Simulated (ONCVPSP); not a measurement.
**An ONCV potential for Zn, from input to tests**

Do these settings give a usable potential? It is generated, then checked for transferability, scattering, ghosts and hardness.

Method: ONCVPSP 4.0.1.1 (patched build), PBEsol, scalar-relativistic.

**1. The design**

Typed settings, in words:

- element: zinc (Zn, Z = 30)
- type: optimised norm-conserving Vanderbilt (ONCV)
- frozen core: [Ne]
- valence charge: 20
- reference configuration: 3s2 3p6 3d10 4s2
- partial waves: 3s+4s: rc 1.25 bohr, ncon 4, nbas 7, qcut 11 1/bohr, 2 projectors; 3p: rc 0.90 bohr, ncon 3, nbas 7, qcut 12.9 1/bohr, 2 projectors, debl 3.7 Ha; 3d: rc 0.85 bohr, ncon 4, nbas 9, qcut 15.9 1/bohr, 2 projectors, debl 0.9 Ha
- local potential: polynomial inside 0.60 bohr (lpopt 4, dvloc0 -1 Ha)
- core correction: not asked for

**2. Generation**

File Zn.dat:

```
# ATOM AND REFERENCE CONFIGURATION
# atsym  z   nc   nv     iexc    psfile
  Zn 30.00    3    4  -116133      upf
#
#   n    l    f
    1    0    2.00
    2    0    2.00
    2    1    6.00
    3    0    2.00
    3    1    6.00
    3    2   10.00
    4    0    2.00
#
# PSEUDOPOTENTIAL AND OPTIMIZATION
# lmax
    2
#
#   l,   rc,      ep,       ncon, nbas, qcut
    0    1.25    0.00    4    7   11.00
    1    0.90    0.00    3    7   12.90
    2    0.85    0.00    4    9   15.90
#
# LOCAL POTENTIAL
# lloc, lpopt,  rc(5),   dvloc0
    4    4    0.60   -1.00
#
# VANDERBILT-KLEINMAN-BYLANDER PROJECTORs
# l, nproj, debl
    0    2    2.70
    1    2    3.70
    2    2    0.90
#
# MODEL CORE CHARGE
# icmod, fcfact, rcfact
    0    0.00    0.00
#
# LOG DERIVATIVE ANALYSIS
# epsh1, epsh2, depsh
   -6.00    5.00    0.04
#
# OUTPUT GRID
# rlmax, drl
    6.00    0.01
#
# TEST CONFIGURATIONS
# ncnf
    4
# nvcnf
#   n    l    f
    4
    3    0    2.00
    3    1    6.00
    3    2   10.00
    4    0    1.00
#
    4
    3    0    2.00
    3    1    6.00
    3    2   10.00
    4    0    0.00
#
    4
    3    0    2.00
    3    1    6.00
    3    2    9.00
    4    0    0.00
#
    4
    3    0    2.00
    3    1    6.00
    3    2    8.00
    4    0    0.00
#
```

Started as:

```sh
$ oncvpsp.x < Zn.dat > Zn.out
```

The output, Zn.out (without the consistency checks and plot data):

```text
ONCVPSP  (Optimized Norm-Conservinng Vanderbilt PSeudopotential)
scalar-relativistic version 4.0.1.1, modified

#   n    l    f        energy (Ha)
    1    0    2.00    -3.4975222E+02
    2    0    2.00    -4.2529183E+01
    2    1    6.00    -3.6876660E+01
    3    0    2.00    -4.7378355E+00
    3    1    6.00    -3.0596018E+00
    3    2   10.00    -3.7369768E-01
    4    0    2.00    -2.2043144E-01

Reference configufation results
  iterations    29
  all-electron total energy (Ha)   -1.79460084D+03

Begin loop to  construct optimized pseudo wave functions
and semi-local pseudopoentials for all angular momenta

Calculating optimized projector #   1

 for l=   0

    Fraction of norm inside rc  0.970077
    Optimizing pswf for qcut=  10.99 a_B^-1,  ecut=  60.40 Ha
    Residual kinetic energy error=  1.94D-07 Ha

    Energy error per electron        Cutoff
         Ha          eV             Ha
         0.01000     0.27211       14.35
         0.00100     0.02721       34.40
         0.00010     0.00272       43.45
         0.00001     0.00027       50.23

Calculating optimized projector #   2

 for l=   0

    Fraction of norm inside rc  0.050447
    Optimizing pswf for qcut=  10.99 a_B^-1,  ecut=  60.40 Ha
    Residual kinetic energy error=  3.56D-07 Ha

    Energy error per electron        Cutoff
         Ha          eV             Ha
         0.01000     0.27211       10.23
         0.00100     0.02721       29.59
         0.00010     0.00272       42.14
         0.00001     0.00027       50.70

   Wellstate for l =  1  n =  4
     eigenvalue =   0.6404
     asymptotic potential =   1.1404
     half-point radius =  2.1528

Calculating optimized projector #   1

 for l=   1

    Fraction of norm inside rc  0.773702
    Optimizing pswf for qcut=  12.91 a_B^-1,  ecut=  83.27 Ha
    Residual kinetic energy error=  1.15D-06 Ha

    Energy error per electron        Cutoff
         Ha          eV             Ha
         0.01000     0.27211       39.78
         0.00100     0.02721       50.20
         0.00010     0.00272       58.66
         0.00001     0.00027       65.78

Calculating optimized projector #   2

 for l=   1

    Fraction of norm inside rc  0.055143
    Optimizing pswf for qcut=  12.91 a_B^-1,  ecut=  83.27 Ha
    Residual kinetic energy error=  7.39D-07 Ha

    Energy error per electron        Cutoff
         Ha          eV             Ha
         0.01000     0.27211       31.84
         0.00100     0.02721       43.05
         0.00010     0.00272       52.36
         0.00001     0.00027       59.86

   Wellstate for l =  2  n =  4
     eigenvalue =   0.5263
     asymptotic potential =   1.0263
     half-point radius =  4.5780

Calculating optimized projector #   1

 for l=   2

    Fraction of norm inside rc  0.566520
    Optimizing pswf for qcut=  15.92 a_B^-1,  ecut= 126.75 Ha
    Residual kinetic energy error=  1.05D-04 Ha

    Energy error per electron        Cutoff
         Ha          eV             Ha
         0.01000     0.27211       95.29
         0.00100     0.02721      111.75
         0.00010     0.00272      127.72
         0.00001     0.00027      408.14

Calculating optimized projector #   2

 for l=   2

    Fraction of norm inside rc  0.046318
    Optimizing pswf for qcut=  15.92 a_B^-1,  ecut= 126.75 Ha
    Residual kinetic energy error=  1.24D-05 Ha

    Energy error per electron        Cutoff
         Ha          eV             Ha
         0.01000     0.27211       75.27
         0.00100     0.02721       97.65
         0.00010     0.00272      113.97
         0.00001     0.00027      128.30

Construct Vanderbilt / Kleinmman-Bylander projectors

B matrix Hermiticity error, ll=   0
   1   2    5.5212E-04

  Orthonormal projector coefficients  2.0017E+01  3.6481E+00

B matrix Hermiticity error, ll=   1
   1   2    6.4173E-04

  Orthonormal projector coefficients  1.0543E+01  2.1293E+00

B matrix Hermiticity error, ll=   2
   1   2    9.4768E-05

  Orthonormal projector coefficients -1.5771E+01 -4.6864E+00

Pseudoatom total energy -226.451289

Diagnostic tests using Vanderbilt-Kleinman-Bylander pseudopotentials
  1 or more projectors used as specified by nproj input data

   l    rcore       rmatch      e in        delta e   norm test  slope test

   0   1.2538875   1.2919582  -4.7378355   0.0000093   1.0002661   1.0002379
   0   1.2538875   1.2919582  -0.2204314   0.0000053   1.0000400   1.0000308

   1   0.9023388   0.9297357  -3.0596018  -0.0000129   1.0002321   1.0002850
   1   0.9023388   0.9297357   0.6403982   0.0000629   1.0005375   1.0005375

   2   0.8550427   0.8810036  -0.3736977  -0.0000031   1.0001730   1.0001680
   2   0.8550427   0.8810036   0.5263023  -0.0000164   1.0003533   1.0003533

 Testing for bound ghosts
   n   l    E NL Schr. Eq   E Basis Diag.   E Cutoff

   1   0       -4.737826       -4.737783    121.21
   2   0       -0.220426       -0.088765    121.21

   2   1       -3.059615       -3.058942    273.44

   3   2       -0.373701       -0.339951    605.60

 Testing for highly-localized positive-energy ghosts
       l    <radius>/rc     E Basis Diag.   E Cutoff

Test configuration 0

   n   l     f        eae           eps        diff
   1   0  2.0000 -349.75222059
   2   0  2.0000  -42.52918286
   2   1  6.0000  -36.87665973
   3   0  2.0000   -4.73783554   -4.73782628    9.26D-06
   3   1  6.0000   -3.05960177   -3.05961463   -1.29D-05
   3   2 10.0000   -0.37369768   -0.37370077   -3.08D-06
   4   0  2.0000   -0.22043144   -0.22042615    5.29D-06

    Total energies and differences
      AE_ref= -1.79460084D+03  AE_tst= -1.79460084D+03  dif=  0.00D+00
      PS_ref= -2.26451289D+02  PS_tst= -2.26451289D+02  dif= -6.25D-13
      PSP excitation error=  6.25D-13

Test configuration 1

   n   l     f        eae           eps        diff
   1   0  2.0000 -350.10909878
   2   0  2.0000  -42.87852933
   2   1  6.0000  -37.22663779
   3   0  2.0000   -5.09328912   -5.09273215    5.57D-04
   3   1  6.0000   -3.41559161   -3.41538035    2.11D-04
   3   2 10.0000   -0.72736627   -0.72746303   -9.68D-05
   4   0  1.0000   -0.51395943   -0.51389836    6.11D-05

    Total energies and differences
      AE_ref= -1.79460084D+03  AE_tst= -1.79423701D+03  dif=  3.64D-01
      PS_ref= -2.26451289D+02  PS_tst= -2.26087452D+02  dif=  3.64D-01
      PSP excitation error= -9.84D-06

Test configuration 2

   n   l     f        eae           eps        diff
   1   0  2.0000 -350.52298413
   2   0  2.0000  -43.28058947
   2   1  6.0000  -37.62968109
   3   0  2.0000   -5.50350710   -5.50217188    1.34D-03
   3   1  6.0000   -3.82627288   -3.82573129    5.42D-04
   3   2 10.0000   -1.13319042   -1.13343367   -2.43D-04

    Total energies and differences
      AE_ref= -1.79460084D+03  AE_tst= -1.79356270D+03  dif=  1.04D+00
      PS_ref= -2.26451289D+02  PS_tst= -2.25413192D+02  dif=  1.04D+00
      PSP excitation error=  4.34D-05

Test configuration 3

   n   l     f        eae           eps        diff
   1   0  2.0000 -351.31403572
   2   0  2.0000  -44.09095770
   2   1  6.0000  -38.43814232
   3   0  2.0000   -6.27376670   -6.27548642   -1.72D-03
   3   1  6.0000   -4.58887715   -4.58936038   -4.83D-04
   3   2  9.0000   -1.86279921   -1.86287269   -7.35D-05

    Total energies and differences
      AE_ref= -1.79460084D+03  AE_tst= -1.79207401D+03  dif=  2.53D+00
      PS_ref= -2.26451289D+02  PS_tst= -2.23924158D+02  dif=  2.53D+00
      PSP excitation error= -3.07D-04

Test configuration 4

   n   l     f        eae           eps        diff
   1   0  2.0000 -352.23149602
   2   0  2.0000  -45.03381277
   2   1  6.0000  -39.37890420
   3   0  2.0000   -7.14462274   -7.15138440   -6.76D-03
   3   1  6.0000   -5.45017329   -5.45156497   -1.39D-03
   3   2  8.0000   -2.69418860   -2.69289118    1.30D-03

    Total energies and differences
      AE_ref= -1.79460084D+03  AE_tst= -1.78980358D+03  dif=  4.80D+00
      PS_ref= -2.26451289D+02  PS_tst= -2.21654000D+02  dif=  4.80D+00
      PSP excitation error= -3.61D-05
```

Wall time 5.6 s (1 thread of Neoverse-N1, shared host).

All-electron and pseudo partial waves u(r) = r·R(r), from the program's wave files:

| r (bohr) | 3d AE | 3d PS |
| --- | --- | --- |
| 0.062 | 0.0409 | 0.0096 |
| 0.125 | 0.1945 | 0.0725 |
| 0.188 | 0.4044 | 0.2160 |
| 0.250 | 0.6069 | 0.4257 |
| 0.312 | 0.7744 | 0.6626 |
| 0.375 | 0.8994 | 0.8784 |
| 0.438 | 0.9801 | 1.0281 |
| 0.500 | 1.0221 | 1.0982 |
| 0.562 | 1.0352 | 1.1043 |
| 0.625 | 1.0266 | 1.0697 |
| 0.688 | 1.0026 | 1.0199 |
| 0.750 | 0.9691 | 0.9725 |
| 0.812 | 0.9296 | 0.9296 |
| 0.875 | 0.8860 | 0.8858 |
| 0.938 | 0.8408 | 0.8407 |
| 1.000 | 0.7962 | 0.7960 |
| 1.062 | 0.7523 | 0.7521 |
| 1.125 | 0.7090 | 0.7088 |
| 1.188 | 0.6674 | 0.6673 |
| 1.250 | 0.6283 | 0.6282 |
| 1.312 | 0.5912 | 0.5911 |
| 1.375 | 0.5556 | 0.5555 |
| 1.438 | 0.5220 | 0.5219 |
| 1.500 | 0.4909 | 0.4908 |
| 1.562 | 0.4617 | 0.4616 |
| 1.625 | 0.4338 | 0.4337 |

**3. Transferability, from the output's test configurations**

Excitation and ionisation energies from 3s2 3p6 3d10 4s2, with the error of the potential.

```csv
valence configuration,charge,ΔE all-electron (eV),error AE − PS (meV)
3s2 3p6 3d10 4s1,+1,9.900,-0.3
3s2 3p6 3d10 4s0,+2,28.249,+1.2
3s2 3p6 3d9 4s0,+3,68.758,-8.4
3s2 3p6 3d8 4s0,+4,130.540,-1.0
```

**4. Scattering by logarithmic derivatives**

Taken from the files of the generation run. The phase is arctan(r·R′/R) of the radial function R, unwrapped, with energies in Ha. A pole is an energy at which the radial function vanishes at the test radius. The pseudo phase is shifted by a multiple of π to meet the all-electron one at the reference energy. Levels narrower than the energy grid can be missing from the poles. The last column is the largest difference on the grid between −0.5 and +0.5 Ha.

| channel | radius (bohr) | reference (Ha) | poles AE | poles PS | window around the reference with phases within 0.05 rad (Ha) | largest difference near zero (rad) |
| --- | --- | --- | --- | --- | --- | --- |
| s | 1.27 | -0.22 | -4.31 | -4.31 | the whole range | 0.000 |
| p | 0.91 | -3.06 | 0.10 | 0.10 | the whole range | 0.000 |
| d | 0.87 | -0.37 | 3.01 | 3.01 | the whole range | 0.000 |

Phases (rad) along the scan:

| E (Ha) | s AE | s PS | d AE | d PS |
| --- | --- | --- | --- | --- |
| -5.96 | 0.911 | 0.911 | 0.995 | 0.995 |
| -5.40 | 0.163 | 0.163 | 0.936 | 0.936 |
| -4.84 | -1.241 | -1.241 | 0.859 | 0.860 |
| -4.28 | -1.581 | -1.581 | 0.758 | 0.758 |
| -3.72 | -1.708 | -1.708 | 0.618 | 0.618 |
| -3.16 | -1.786 | -1.786 | 0.421 | 0.421 |
| -2.60 | -1.851 | -1.851 | 0.151 | 0.151 |
| -2.04 | -1.917 | -1.917 | -0.188 | -0.188 |
| -1.48 | -1.991 | -1.992 | -0.535 | -0.535 |
| -0.92 | -2.087 | -2.087 | -0.825 | -0.825 |
| -0.36 | -2.219 | -2.219 | -1.039 | -1.039 |
| 0.20 | -2.418 | -2.418 | -1.194 | -1.194 |
| 0.76 | -2.728 | -2.728 | -1.307 | -1.307 |
| 1.32 | -3.166 | -3.166 | -1.394 | -1.394 |
| 1.88 | -3.619 | -3.620 | -1.463 | -1.463 |
| 2.44 | -3.952 | -3.954 | -1.520 | -1.520 |
| 3.00 | -4.166 | -4.167 | -1.570 | -1.570 |
| 3.56 | -4.303 | -4.305 | -1.615 | -1.615 |
| 4.12 | -4.397 | -4.399 | -1.657 | -1.657 |
| 4.68 | -4.465 | -4.468 | -1.697 | -1.697 |

**5. Convergence and ghost test**

From the same output: the cutoffs (Ha) at which the residual kinetic energy of the hardest occupied pseudo-wave falls to 1 and 0.1 mHa per electron are 112 Ha and 128 Ha.

The program's own ghost test: no bound ghost flagged; no localised positive-energy state flagged.

Cutoff (Ha) at which the first wave of each channel reaches a given error (Ha per electron):

| error | s | p | d |
| --- | --- | --- | --- |
| 1.0e-02 | 14.4 | 39.8 | 95.3 |
| 3.2e-03 | 28.1 | 45.2 | 104.1 |
| 1.0e-03 | 34.4 | 50.2 | 111.8 |
| 3.2e-04 | 39.3 | 54.6 | 118.7 |
| 1.0e-04 | 43.5 | 58.7 | 127.7 |
| 3.2e-05 | 47.0 | 62.4 | 274.5 |
| 1.0e-05 | 50.2 | 65.8 | 408.1 |

**6. Summary of results**

```
                                                quantity                          value
  cutoffs for 1 and 0.1 mHa per electron, occupied waves              112 Ha and 128 Ha
                                            bound ghosts                     none found
                                          GHOST(+) flags             none at low energy
                            largest test error (AE − PS)  -8.4 meV, for 3s2 3p6 3d9 4s0
largest phase difference near zero energy, channels read                      0.000 rad
```

**Reading.** The worst unpolarised test, 3s2 3p6 3d9 4s0, is off by 8.4 meV on 68.8 eV; by total energies transferability rates as good. The potential is very hard: the looser tolerance needs 112 Ha. At the looser tolerance the 3d wave is the slowest; 3p needs 50 Ha. The program's ghost test flags no bound state. Near zero energy the phases of the channels with partial waves agree within 0.001 rad. All of this concerns the isolated atom, not yet a solid.
